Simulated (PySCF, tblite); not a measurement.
# C5H11BN2S: geometry, infrared bands and NMR shifts

What infrared bands and NMR shifts should C5H11BN2S (`CSCCCB(N)C#N`) show?

Programs: tblite 0.8.0 and PySCF 2.14.0, with density-fitted response routines of our own. Each step states its level of theory. These are calculated values for one molecule in the gas phase, unless marked as measured. Atoms are numbered from 0 throughout.

## (1) The molecule as given

20 atoms, charge 0, multiplicity 1; geometry from: force field or distance geometry start.

Bonds of the start (Å): C0–S1 1.81, S1–C2 1.80, C2–C3 1.53, C3–C4 1.51, C4–B5 1.58, B5–N6 1.55, B5–C7 1.56, C7–N8 1.14, C0–H9 1.11, C0–H10 1.12, C0–H11 1.09, C2–H12 1.10, C2–H13 1.11, C3–H14 1.10, C3–H15 1.08, C4–H16 1.12, C4–H17 1.09, N6–H18 1.04, N6–H19 1.05.

## (2) Optimising the geometry with GFN2-xTB

Job settings and geometry (Å):

```
{"job": {"kind": "relax", "xc": "GFN2-xTB", "basis": "xTB"}, "charge": 0, "multiplicity": 1}
C     -3.010900    -0.053200     0.845500
S     -2.070600    -1.338700    -0.015700
C     -1.144700    -0.533000    -1.337100
C     -0.087100     0.447700    -0.819600
C      0.830300    -0.409800     0.014200
B      2.038900     0.364400     0.665700
N      3.323200    -0.486700     0.782300
C      2.195000     1.903600     0.473600
N      2.299700     3.030500     0.303500
H     -3.532400    -0.514000     1.712300
H     -3.782400     0.321700     0.126200
H     -2.319500     0.752200     1.091200
H     -1.811700    -0.050900    -2.070900
H     -0.576500    -1.336900    -1.848500
H     -0.626700     1.150300    -0.171000
H      0.386000     0.955300    -1.650600
H      0.209200    -0.797800     0.866300
H      1.141400    -1.272700    -0.581000
H      3.320500    -1.087000    -0.063000
H      3.212900    -1.034200     1.673500
```

The run is started by

```
> OMP_NUM_THREADS=1 python probes_run.py task.json out
```

This one command runs all jobs of the session in turn.

Log:

```text
step      E/eV     max force
  0    -722.38018    2.500
  1    -722.64728    2.394
  2    -722.60709    6.983
  3    -722.85081    0.920
  4    -722.89070    0.509
  5    -722.94672    0.443
  6    -722.96588    0.482
  7    -723.01058    0.579
  8    -723.06069    0.657
  9    -723.13064    0.797
 10    -723.19839    0.899
 11    -723.28592    0.863
 12    -723.38721    1.014
 13    -723.50659    0.980
 14    -723.57441    1.725
 15    -723.60279    2.065
 16    -723.73887    0.608
 17    -723.79585    0.473
 18    -723.88101    0.618
 19    -723.92050    0.647
 20    -723.97838    0.441
 21    -724.01749    0.366
 22    -724.05286    0.394
 23    -724.08006    0.416
 24    -724.09227    0.672
 25    -724.11336    0.321
 26    -724.12271    0.244
 27    -724.13134    0.204
 28    -724.13563    0.177
 29    -724.13920    0.166
 30    -724.14204    0.130
 31    -724.14434    0.117
 32    -724.14616    0.109
 33    -724.14740    0.070
 34    -724.14833    0.091
 35    -724.14919    0.101
 36    -724.15007    0.078
 37    -724.15093    0.073
 38    -724.15172    0.066
 39    -724.15255    0.073
 40    -724.15363    0.091
 41    -724.15509    0.092
 42    -724.15678    0.099
 43    -724.15823    0.075
 44    -724.15922    0.072
 45    -724.15997    0.059
 46    -724.16063    0.052
 47    -724.16111    0.040
 48    -724.16143    0.050
 49    -724.16175    0.069
 50    -724.16219    0.082
 51    -724.16278    0.072
 52    -724.16340    0.061
 53    -724.16399    0.053
 54    -724.16460    0.068
 55    -724.16530    0.083
 56    -724.16601    0.067
 57    -724.16660    0.058
 58    -724.16709    0.050
 59    -724.16761    0.059
 60    -724.16812    0.053
 61    -724.16847    0.047
 62    -724.16867    0.041
 63    -724.16884    0.037
 64    -724.16906    0.043
 65    -724.16934    0.046
 66    -724.16968    0.050
 67    -724.17002    0.049
 68    -724.17043    0.042
 69    -724.17090    0.066
 70    -724.17138    0.075
 71    -724.17176    0.053
 72    -724.17202    0.038
 73    -724.17221    0.029
 74    -724.17238    0.034
 75    -724.17250    0.029
 76    -724.17260    0.024
 77    -724.17268    0.024
 78    -724.17277    0.025
 79    -724.17288    0.035
 80    -724.17301    0.034
 81    -724.17315    0.028
 82    -724.17330    0.032
 83    -724.17351    0.032
 84    -724.17379    0.037
 85    -724.17410    0.043
 86    -724.17437    0.047
 87    -724.17461    0.040
 88    -724.17486    0.042
 89    -724.17515    0.041
 90    -724.17540    0.036
 91    -724.17556    0.027
 92    -724.17565    0.019
 93    -724.17571    0.017
 94    -724.17577    0.016
 95    -724.17584    0.012
 96    -724.17588    0.013
 97    -724.17591    0.013
 98    -724.17592    0.012
 99    -724.17594    0.009
```

Hardware: 1 thread of Arm Neoverse V2, shared host.

Relaxation path: (not every step is listed) (the energy doesn't fall at every step)

```
step  energy from step 0 (eV)  largest force (eV/Å)
   0                   0.0000                2.4998
   1                  -0.2671                2.3940
   2                  -0.2269                6.9832
   3                  -0.4706                0.9197
   4                  -0.5105                0.5095
   5                  -0.5665                0.4428
   6                  -0.5857                0.4821
   7                  -0.6304                0.5790
   8                  -0.6805                0.6570
  16                  -1.3587                0.6080
  24                  -1.7121                0.6719
  32                  -1.7660                0.1091
  40                  -1.7735                0.0911
  48                  -1.7812                0.0495
  56                  -1.7858                0.0672
  64                  -1.7889                0.0427
  72                  -1.7918                0.0376
  80                  -1.7928                0.0339
  88                  -1.7947                0.0421
  94                  -1.7956                0.0164
  95                  -1.7957                0.0124
  96                  -1.7957                0.0131
  97                  -1.7957                0.0134
  98                  -1.7957                0.0121
  99                  -1.7958                0.0095
```

Close pairs (by a distance rule), those that changed most:

```csv
bond,before (Å),after (Å),change (Å)
B5–N6,1.545,1.381,-0.164
N6–H19,1.052,1.007,-0.045
C0–H10,1.119,1.087,-0.033
N6–H18,1.037,1.007,-0.030
C4–H16,1.124,1.095,-0.028
C0–H9,1.112,1.085,-0.027
B5–C7,1.559,1.533,-0.026
C3–C4,1.507,1.530,+0.023
```

The end geometry stands in the next job.

## (3) Vibrational analysis with GFN2-xTB

Job settings and geometry (Å):

```
{"job": {"kind": "ir", "xc": "GFN2-xTB", "basis": "xTB"}, "charge": 0, "multiplicity": 1}
C     -3.078472     0.067532     0.753946
S     -2.234557    -1.353327     0.006077
C     -1.321631    -0.513823    -1.332754
C     -0.132807     0.298430    -0.838701
C      0.922356    -0.578212    -0.160981
B      2.157198     0.207453     0.459919
N      3.301918    -0.454577     0.858308
C      2.092970     1.727630     0.645993
N      2.027592     2.865947     0.780899
H     -3.744875    -0.330370     1.512062
H     -3.651293     0.588520    -0.008574
H     -2.353320     0.733949     1.212159
H     -2.037612     0.110862    -1.868603
H     -0.992995    -1.318688    -1.990391
H     -0.476911     1.065978    -0.141857
H      0.305925     0.815316    -1.696602
H      0.425770    -1.141152     0.636841
H      1.268287    -1.328653    -0.877832
H      3.417244    -1.451301     0.775566
H      4.100067    -0.000835     1.271489
```

Log:

```text
mode    cm-1     km/mol
  1      -9.2      6.90
  2      35.2      2.88
  3      58.9      1.30
  4      84.9     10.01
  5     110.3      1.09
  6     147.6      2.25
  7     189.7      2.71
  8     209.3      4.64
  9     234.3      5.11
 10     302.1      0.94
 11     329.0      0.42
 12     410.4      0.20
 13     457.9      0.07
 14     528.4      1.70
 15     595.0     10.34
 16     646.5    175.52
 17     669.3      6.43
 18     674.8      1.97
 19     735.1     14.90
 20     750.5     41.51
 21     814.8      7.82
 22     851.3      8.30
 23     931.7     10.04
 24     943.7      1.29
 25     958.3      4.36
 26    1029.9      2.70
 27    1075.4     19.22
 28    1115.5      7.51
 29    1154.4    118.74
 30    1170.4      8.59
 31    1251.8      6.76
 32    1260.5      1.04
 33    1278.1     17.36
 34    1318.5      2.10
 35    1346.9      2.96
 36    1393.7    138.70
 37    1440.2      0.90
 38    1450.0      6.19
 39    1455.4      4.49
 40    1470.6      2.91
 41    1492.8      2.05
 42    1534.8    124.13
 43    2357.3     36.41
 44    2935.9     14.82
 45    2958.2     49.29
 46    2962.1     27.75
 47    2967.8     29.87
 48    2983.3     24.86
 49    2997.7     30.76
 50    3019.7     11.23
 51    3025.7     11.26
 52    3061.8      5.31
 53    3479.0      3.81
 54    3514.7      0.06
```

Which atoms move in the most intense modes:

```csv
cm⁻¹,km/mol,atoms
646,175.5,"H18 50 %, H19 29 %, N6 20 %"
750,41.5,"H16 19 %, H17 17 %, C4 14 %, B5 12 %"
1154,118.7,"B5 54 %, C4 16 %"
1394,138.7,"B5 52 %, N6 12 %"
1535,124.1,"H19 36 %, H18 36 %, N6 20 %"
2357,36.4,"C7 58 %, N8 41 %"
2958,49.3,"H15 63 %, H14 12 %, H16 11 %"
2998,30.8,H13 83 %
```

## (4) NMR shieldings: PBE0/pcSseg-1

Same as in step 3 but for these lines:

```diff
@@ -1,2 +1,2 @@
-{"job": {"kind": "ir", "xc": "GFN2-xTB", "basis": "xTB"}, "charge": 0, "multiplicity": 1}
+{"job": {"kind": "nmr", "xc": "PBE0", "basis": "pcSseg-1"}, "charge": 0, "multiplicity": 1}
 C     -3.078472     0.067532     0.753946
```

Level: GIAO PBE0/pcSseg-1 NMR shielding, non-relativistic, gas phase.

Log:

```text
coarse grid: 17088 points
cycle   1  E = -729.0397656450  dE =  8.871e-01  |g| = 4.965e-01  |ddm| = 3.944e+00
cycle   2  E = -728.9959325089  dE =  4.383e-02  |g| = 6.975e-01  |ddm| = 9.192e-01
cycle   3  E = -729.0944375501  dE = -9.851e-02  |g| = 2.129e-01  |ddm| = 4.877e-01
cycle   4  E = -729.1038580582  dE = -9.421e-03  |g| = 5.668e-02  |ddm| = 1.537e-01
cycle   5  E = -729.1045410760  dE = -6.830e-04  |g| = 1.466e-02  |ddm| = 4.673e-02
cycle   6  E = -729.1045897393  dE = -4.866e-05  |g| = 4.068e-03  |ddm| = 1.417e-02
cycle   7  E = -729.1045930093  dE = -3.270e-06  |g| = 1.310e-03  |ddm| = 3.867e-03
final grid: 160072 points
cycle   8  E = -729.1553374827  dE = -4.661e-05  |g| = 1.060e-02  |ddm| = 3.274e-02
cycle   9  E = -729.1553229693  dE =  1.451e-05  |g| = 1.311e-02  |ddm| = 1.930e-02
cycle  10  E = -729.1553646993  dE = -4.173e-05  |g| = 1.161e-03  |ddm| = 1.138e-02
cycle  11  E = -729.1553649441  dE = -2.449e-07  |g| = 6.490e-04  |ddm| = 1.175e-03
cycle  12  E = -729.1553650318  dE = -8.764e-08  |g| = 1.449e-04  |ddm| = 4.451e-04
cycle  13  E = -729.1553650360  dE = -4.221e-09  |g| = 4.622e-05  |ddm| = 1.304e-04
cycle  14  E = -729.1553650365  dE = -5.148e-10  |g| = 1.065e-05  |ddm| = 4.583e-05
converged SCF energy = -729.1553650365

GIAO shielding tensors (ppm)
atom      isotropic    diamagn.    paramagn.     s11        s22        s33       span
  0 C      168.133     251.628     -83.494    147.556    168.094    188.750     41.195
  1 S      582.003    1057.099    -475.096    440.658    524.061    781.290    340.631
  2 C      142.633     249.552    -106.919    127.991    145.181    154.728     26.736
  3 C      161.204     250.603     -89.399    147.650    163.448    172.514     24.864
  4 C      166.959     254.868     -87.909    154.224    166.260    180.393     26.169
  5 B       67.407     191.820    -124.413     14.192     74.641    113.388     99.197
  6 N      147.552     312.945    -165.393     38.592    192.171    211.891    173.299
  7 C       57.817     261.373    -203.556    -64.133    -52.983    290.566    354.699
  8 N      -89.572     338.841    -428.413   -274.940   -243.064    249.288    524.228
  9 H       29.869      29.087       0.782     24.798     26.526     38.282     13.483
 10 H       29.934      29.885       0.049     25.116     27.076     37.610     12.494
 11 H       29.238      32.717      -3.478     22.855     29.178     35.681     12.827
 12 H       28.967      31.592      -2.626     22.813     28.670     35.417     12.604
 13 H       29.527      31.351      -1.824     23.785     28.511     36.284     12.499
 14 H       29.853      35.567      -5.713     24.059     31.133     34.367     10.307
 15 H       29.989      33.519      -3.530     24.451     29.286     36.230     11.779
 16 H       29.599      32.688      -3.089     23.076     31.516     34.206     11.130
 17 H       31.387      33.434      -2.047     26.254     31.007     36.899     10.645
 18 H       27.434      29.423      -1.990     22.444     26.213     33.644     11.201
 19 H       27.118      25.898       1.219     22.300     24.060     34.992     12.692
```

Run time: 44 s. Hardware: 1 thread of Arm Neoverse V2, shared host; peak memory 1 GiB.

Shifts follow as δ = σ(reference) − σ, with reference shieldings (ppm) from runs at the same level and on the same kind of geometry: ¹H TMS 31.72, ¹³C TMS 186.9, ¹⁵N NH3 267.7, ¹¹B BF3·OEt2 100.1, ³³S CS2 504. The references are single molecules in the gas phase, so shifts against H2O, NH3, PH3, H3PO4 or CFCl3 are not on the usual liquid scales and can be off by tens of ppm. Atoms listed in one row are averaged.

| atoms | environment | σ (ppm) | δ (ppm) | δ scaled to CDCl3 |
| --- | --- | --- | --- | --- |
| C7 | nitrile carbon | 57.8 | 129.1 | 124.1 |
| C2 | sp3 CH2 bonded to S | 142.6 | 44.3 | 36.9 |
| C3 | sp3 CH2 | 161.2 | 25.7 | 23.2 |
| C4 | sp3 CH2 bonded to B | 167.0 | 20.0 | 17.6 |
| C0 | methyl carbon bonded to S | 168.1 | 18.8 | 12.0 |
| H18, H19 | hydrogen on a nitrogen bonded to B | 27.28 | 4.44 | – |
| H12, H13 | hydrogen on an sp3 CH2 bonded to S | 29.25 | 2.47 | 2.43 |
| H9, H10, H11 | hydrogen on a methyl carbon bonded to S | 29.68 | 2.04 | 2.03 |
| H14, H15 | hydrogen on an sp3 CH2 | 29.92 | 1.80 | 1.80 |
| H16, H17 | hydrogen on an sp3 CH2 bonded to B | 30.49 | 1.22 | 1.26 |
| S1 | sulfide sulfur | 582 | -78 | – |
| B5 | boron bonded to 2 C, N | 67.4 | 32.7 | – |
| N8 | nitrile nitrogen | -89.6 | 357.3 | – |
| N6 | nitrogen bonded to B, 2 H | 147.6 | 120.2 | – |

The scaled column applies a straight-line fit of computed shieldings to shifts measured in CDCl3, with any fitted terms for Cl, Br or S neighbours (root-mean-square error 0.16 ppm for H, 1.9 ppm for C).

The run also stored atomic charges by several schemes (e):

```
atoms  Mulliken    IAO  Hirshfeld  ESP fit
   C0     -0.38  -0.51      -0.12    -0.45
   S1     -0.08   0.06      -0.01    -0.17
   C2     -0.31  -0.33      -0.07    -0.51
   C3     -0.24  -0.24      -0.07     0.15
   C4     -0.47  -0.41      -0.15    -0.01
   B5      0.53   0.22       0.19     0.21
   N6     -0.41  -0.51      -0.22    -0.87
   C7     -0.11   0.03       0.01     0.30
   N8     -0.24  -0.21      -0.21    -0.46
```

Mayer bond orders: C0–S1 0.99, S1–C2 1.01, C2–C3 1.02, C3–C4 1.04, C4–B5 0.97, B5–N6 1.42, B5–C7 0.89, C7–N8 2.92.

The fields below are evaluated on a grid from the run's orbitals.

Frontier orbitals at PBE0/pcSseg-1, with the share of their density that lies nearest to each atom:

```csv
orbital,energy (eV),lies on
HOMO,-6.35,S1 76 %
LUMO,-1.06,B5 34 %; N8 24 %; C7 18 %
```

ELF in a plane through or near 7 of the atoms.

Ten even steps from ' ' (0.00) to '@' (0.99):
```
                                                        
                                                        
                                                        
                                                        
                                                        
                                ==@@@@==                
                                %%@@@@##::::            
        --==..  ....            ++@@@@##****::          
      ::@@@@##++**==....          --**::==##::          
      --@@@@%%**@@**--==**##    --==%%%%++--            
        **##**..##====++@@@@::  %%##==%%==..            
          ::@@@@++  ::++@@@@--..%%..##..%%++            
          ==@@@@==  ..--++++  ..##++::##@@%%--          
            **##    ::++--      ::==%%@@@@%%::          
                    ::==::        ..++####++            
                                      ....              
                                                        
                                                        
                                                        
                                                        
```
The map spans 13.6 Å across and 10.3 Å up, centred on the molecule. Atoms in the plane (x, y in Å): C0 (3.0, 0.8), S1 (2.3, -0.9), N6 (-3.4, -0.2), H11 (2.2, 1.5), H16 (-0.5, -0.6), H18 (-3.4, -1.0), H19 (-4.2, 0.4).

On the surface of density 0.002 e/bohr³ the electrostatic potential runs from -1.77 V near N8 to 2.06 V near H18.

## (5) Results

| quantity | value |
| --- | --- |
| strongest single infrared mode (GFN2-xTB) | 646 cm⁻¹, 176 km/mol |
| zero-point energy (GFN2-xTB) | 100.3 kcal/mol |
| ¹³C shifts against TMS (PBE0/pcSseg-1) | 129.1, 44.3, 25.7, 20.0, 18.8 ppm |
| ¹H shifts against TMS (PBE0/pcSseg-1, means over atoms taken as alike) | 4.44, 2.47, 2.04, 1.80, 1.22 ppm |
| ³³S shifts against CS2 (PBE0/pcSseg-1) | -78 ppm |
| ¹¹B shifts against BF3·OEt2 (PBE0/pcSseg-1) | 32.7 ppm |
| ¹⁵N shifts against NH3 (PBE0/pcSseg-1) | 357.3, 120.2 ppm |
| surface potential, least and greatest | -1.77 V and 2.06 V |

In words: Relaxing lowered the energy by 1.796 eV in 99 steps; the close pair that moved most is B5–N6, from 1.545 to 1.381 Å. The lowest mode is slightly imaginary (9i cm⁻¹), a soft motion within the noise of the Hessian, so the minimum is not strictly shown. The strongest single mode, at 646 cm⁻¹, moves mainly H18 and H19. Unscaled tight-binding wavenumbers are off by several per cent, some by more. Its intensities can rank the bands wrongly. At PBE0/pcSseg-1: Shielding is most anisotropic at N8 (span 524 ppm, paramagnetic term -428 ppm). At PBE0/pcSseg-1, counted by nearest atom on the grid, the HOMO lies on S1 76 %, the LUMO on B5 34 %; N8 24 %.
